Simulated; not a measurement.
This script for an active-space calculation of GeH₄OSi, SMILES [O]1[SiH2][GeH2]1 with the program, Python API holds a mistake.

The script, `cas_geh4osi.py`:
```python
# -*- coding: utf-8 -*-
'''Static correlation in GeH4OSi: natural occupations of an active space.'''

import warnings

import dft as az

BASIS_SET = 'def2-SVP'

GEOMETRY = '''
O    -0.73630   -0.56240    0.74140
Si   -0.66460   -0.24190   -0.94860
Ge    0.77020    0.33850    0.72510
H    -0.29580   -1.47790   -1.66980
H    -1.60290    0.79630   -1.39460
H     0.63610    1.74470    1.39900
H     1.95450   -0.66540    1.10180
'''

warnings.simplefilter('ignore', az.DeckWarning)

mol = az.Crystal.molecule()
for line in GEOMETRY.strip().splitlines():
    symbol, *xyz = line.split()
    mol = mol.atom(symbol, [float(v) for v in xyz])

base = mol.calculation().basis(gaussian=BASIS_SET).stress().correlation(active_electrons=6, active_orbitals=6)
for method in ['sc_nevpt2']:
    summary = (base if method is None else base.correlation(method)).run(threads=1).report
    space = summary['configurations']
    state = space['states'][0]
    print(method or 'casscf', f'total {summary["free_energy_ev"] / 27.211386246:.6f} Ha, active-space state {state["energy"]["hartree"]:.6f} Ha, mean field {summary["reference_energy_ev"] / 27.211386246:.6f} Ha')
    print('  determinants', state['n_determinants'], ' natural occupations', [round(n, 3) for n in space['natural_occupations']])
print('effectively unpaired electrons, sum of min(n, 2 - n):', round(sum(min(n, 2 - n) for n in space['natural_occupations']), 3))
```

```console
$ python cas_geh4osi.py
Traceback (most recent call last):
  File "cas_geh4osi.py", line 29, in <module>
    summary = (base if method is None else base.correlation(method)).run(threads=1).report
              ~~~~~~~~~~~~~~~~~~~~~~~~~~~~~~~~~~~~~~~~~~~~~~~~~~~~~~~~~~^^^^^^^^^^^
  ...
dft.RefusalError: invalid value for `basis.gaussian`: such a run doesn't read output.stress; remove what it names
$ echo $?
1
```
(Library frames cut from the traceback.)

Find the fault and give the corrected script.

The fault: a molecule has no stress. Mended:

```diff
--- before
+++ after
@@ -26,3 +26,3 @@
 
-base = mol.calculation().basis(gaussian=BASIS_SET).stress().correlation(active_electrons=6, active_orbitals=6)
+base = mol.calculation().basis(gaussian=BASIS_SET).correlation(active_electrons=6, active_orbitals=6)
 for method in ['sc_nevpt2']:
```

The mended script runs so:

`python cas_geh4osi.py` gives:
```text
RunWarning: the results are in doubt because another end's mean lies 1.441 eV lower, and its corrected mean 0.570 eV higher
sc_nevpt2 total -2441.556267 Ha, active-space state -2441.090076 Ha, mean field -2441.044369 Ha
  determinants 400  natural occupations [1.981, 1.969, 1.957, 0.049, 0.028, 0.017]
effectively unpaired electrons, sum of min(n, 2 - n): 0.187
```
(Warnings from the package without file and line.)

Total energies depend on the basis set; only differences at equal settings carry meaning. The geometry is a force-field or estimated start, not a minimum of this method, and the basis set is short of its limit. The active space starts as a window about the frontier orbitals and is then optimised, not chosen by chemistry. A lower CASSCF solution was found and passed over, so the printed active-space state isn't the lowest. The script silences the warnings on its input, which a real study should read. Finished in 22 s on 1 thread of Arm Neoverse V2, with other jobs on the host, peak memory 0.27 GiB.

(A comment or docstring line of the script was reworded after the run, the code is as it ran; lines on the test bed's own set-up are left out of the output.)
